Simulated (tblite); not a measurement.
# InGeH4F (SMILES [F][InH][GeH3]) at GFN2-xTB

Aim: the energy change on altering one bond length of InGeH4F at GFN2-xTB, from 2 runs. 

The results are computed with tblite 0.8.0.

18 further runs of the same task are left out: 18 set aside as unsound or not needed.

## (1) The structure to begin with

The species is InGeH4F (7 atoms), meant as a singlet with charge 0. As SMILES, `[F][InH][GeH3]`. Geometry: a GFN2-xTB relaxation, a rough one for these elements and not checked as a minimum.

Bond lengths: F1–In2 1.980 Å, In2–Ge3 2.598 Å, In2–H4 1.732 Å, Ge3–H5 1.514 Å, Ge3–H6 1.511 Å, Ge3–H7 1.515 Å. Angles: F1–In2–Ge3 109.8°, F1–In2–H4 107.4°, Ge3–In2–H4 142.8°, In2–Ge3–H5 116.9°, In2–Ge3–H6 109.3°, In2–Ge3–H7 113.9°, H5–Ge3–H6 105.5°, H5–Ge3–H7 104.8°, H6–Ge3–H7 105.6°.

## (2) Energy and gradient at GFN2-xTB

File job.py:

```python
import json
import numpy as np
from ase import Atoms
from ase.units import Bohr
from tblite.ase import TBLite
from ase.units import kcal, mol as mol_
from ase.units import Debye

mol = Atoms(["F", "In", "Ge", "H", "H", "H", "H"], positions=Bohr * np.array([
    [-2.675323, -3.396839, 2.830999],
    [-0.947906, -2.552207, -0.379759],
    [0.909506, 1.985743, -0.124665],
    [-1.225979, -5.149012, -2.351141],
    [0.769610, 3.575267, -2.498369],
    [-0.493672, 3.467666, 1.872756],
    [3.663763, 2.069382, 0.650179],
]))
start = mol.get_positions()

mol.calc = TBLite(method="GFN2-xTB", accuracy=0.1, spin_polarization=1.0, verbosity=0)
print(f"Energy: {mol.get_potential_energy() / (kcal / mol_):.6f} kcal/mol")
print(f"Dipole: {np.linalg.norm(mol.get_dipole_moment()) / Debye:.4f} D")
for a, q in zip(mol, mol.get_charges()):
    print(f"{a.symbol}{a.index + 1} {q:+.4f}")
print("Forces (eV/angstrom):")
for a, F in zip(mol, mol.get_forces()):
    print(f"{a.symbol:<2} {F[0]:11.6f} {F[1]:11.6f} {F[2]:11.6f}")
json.dump(dict(energy=mol.get_potential_energy(), forces=mol.get_forces().tolist(), dipole=mol.get_dipole_moment().tolist(), charges=mol.get_charges().tolist(),
               symbols=mol.get_chemical_symbols(), start=start.tolist(), final=mol.positions.tolist()), open("results.json", "w"))
```

The run is started by

```console
$ python job.py
```

Output:

```text
Energy: -6244.612577 kcal/mol
Dipole: 4.3250 D
F1 -0.3849
In2 +0.2674
Ge3 +0.1003
H4 -0.0460
H5 +0.0121
H6 +0.0342
H7 +0.0168
Forces (eV/angstrom):
F    -0.000964   -0.001662    0.001594
In    0.000796   -0.001284   -0.003971
Ge   -0.009402    0.000543   -0.000295
H    -0.000270    0.002066    0.002583
H     0.002777    0.000633   -0.006636
H     0.000294   -0.001419    0.004524
H     0.006769    0.001121    0.002201
```

Wall time 0.41 s (1 thread of Intel Xeon at 2.50GHz (Skylake/Cascade Lake), shared host).

## (3) The distorted shape

File script.py:

```python
import json
import numpy as np
from tblite.interface import Calculator

symbols = ["F", "In", "Ge", "H", "H", "H", "H"]
numbers = np.array([9, 49, 32, 1, 1, 1, 1])
positions = np.array([
    [-1.342148, -1.110471, 2.019685],
    [-0.428038, -0.663511, 0.320625],
    [0.554862, 1.737869, 0.455615],
    [-0.648760, -2.724740, -1.244170],
    [0.480832, 2.579009, -0.800495],
    [-0.187668, 2.522069, 1.512605],
    [2.012352, 1.782129, 0.865645],
]) / 0.529177210903

calculator = Calculator("GFN2-xTB", numbers, positions, charge=0, uhf=0)
calculator.set("verbosity", 0)
calculator.set("accuracy", 0.1)
calculator.add("spin-polarization", 1.0)
wfn = calculator.singlepoint()

print(f"E(total): {wfn.get('energy') * 27.211386:.8f} eV")
eps = np.atleast_2d(wfn.get("orbital-energies")) * 27.211386
occ = np.atleast_2d(wfn.get("orbital-occupations"))
filled = occ.sum(axis=0) if eps.shape[0] == 1 else occ[0]
homo = np.nonzero(filled > 0.5)[0].max()
print(f"HOMO {eps[0, homo]:.4f} eV")
if homo + 1 < eps.shape[1]:
    print(f"LUMO {eps[0, homo + 1]:.4f} eV, gap {eps[0, homo + 1] - eps[0, homo]:.4f} eV")
mu = wfn.get("dipole") * 2.541746
print(f"dipole: {np.linalg.norm(mu):.4f} D, components " + " ".join(f"{c:.4f}" for c in mu))
q = wfn.get("charges")
g = wfn.get("gradient")
print("atom     charge      dE/dx        dE/dy        dE/dz   (Eh/bohr)")
for i, s in enumerate(symbols):
    print(f"{s:<2}{i + 1:<3} {q[i]:9.4f} {g[i, 0]:12.7f} {g[i, 1]:12.7f} {g[i, 2]:12.7f}")
print(f"gradient norm {np.linalg.norm(g):.6f} Eh/bohr")
out = {k: np.asarray(wfn.get(k)).tolist() for k in ("energy", "gradient", "charges", "dipole", "orbital-energies", "orbital-occupations")}
out.update(symbols=symbols, positions=(positions * 0.529177210903).tolist())
json.dump(out, open("results.json", "w"))
```

The run is started by

```console
$ python script.py
```

Output:

```text
E(total): -269.83655685 eV
HOMO -10.2633 eV
LUMO -8.8297 eV, gap 1.4336 eV
dipole: 5.4710 D, components 2.6388 4.4495 -1.7806
atom     charge      dE/dx        dE/dy        dE/dz   (Eh/bohr)
F 1     -0.3820    0.0018481   -0.0011486   -0.0055975
In2      0.2912    0.0060510    0.0335623    0.0200564
Ge3      0.1228   -0.0043773   -0.0087571    0.0018473
H 4     -0.1306   -0.0034405   -0.0225561   -0.0147820
H 5      0.0190    0.0000433   -0.0010566    0.0011311
H 6      0.0523    0.0017119   -0.0002286   -0.0019003
H 7      0.0272   -0.0018365    0.0001846   -0.0007550
gradient norm 0.049525 Eh/bohr
```

It took 0.33 s on 1 thread of Intel Xeon at 2.50GHz (Skylake/Cascade Lake), shared host.

## (4) What came out

At GFN2-xTB:

| quantity | value |
| --- | --- |
| first shape: total energy | -9.95142 Eh |
| first shape: dipole moment | 4.32 D |
| first shape: largest force on an atom | 0.009 eV/Å |
| distorted shape: total energy | -9.91631 Eh |
| distorted shape: dipole moment | 5.47 D |
| distorted shape: HOMO energy | -10.26 eV |
| distorted shape: LUMO energy | -8.83 eV |
| distorted shape: HOMO–LUMO gap | 1.43 eV |
| distorted shape: largest force on an atom | 2.034 eV/Å |
| energy change with the In2–H4 bond stretched from 1.732 to 2.597 Å | 0.955 eV |

What this shows: With the In2–H4 bond stretched from 1.732 to 2.597 Å the energy rises by 0.96 eV (92.2 kJ/mol).
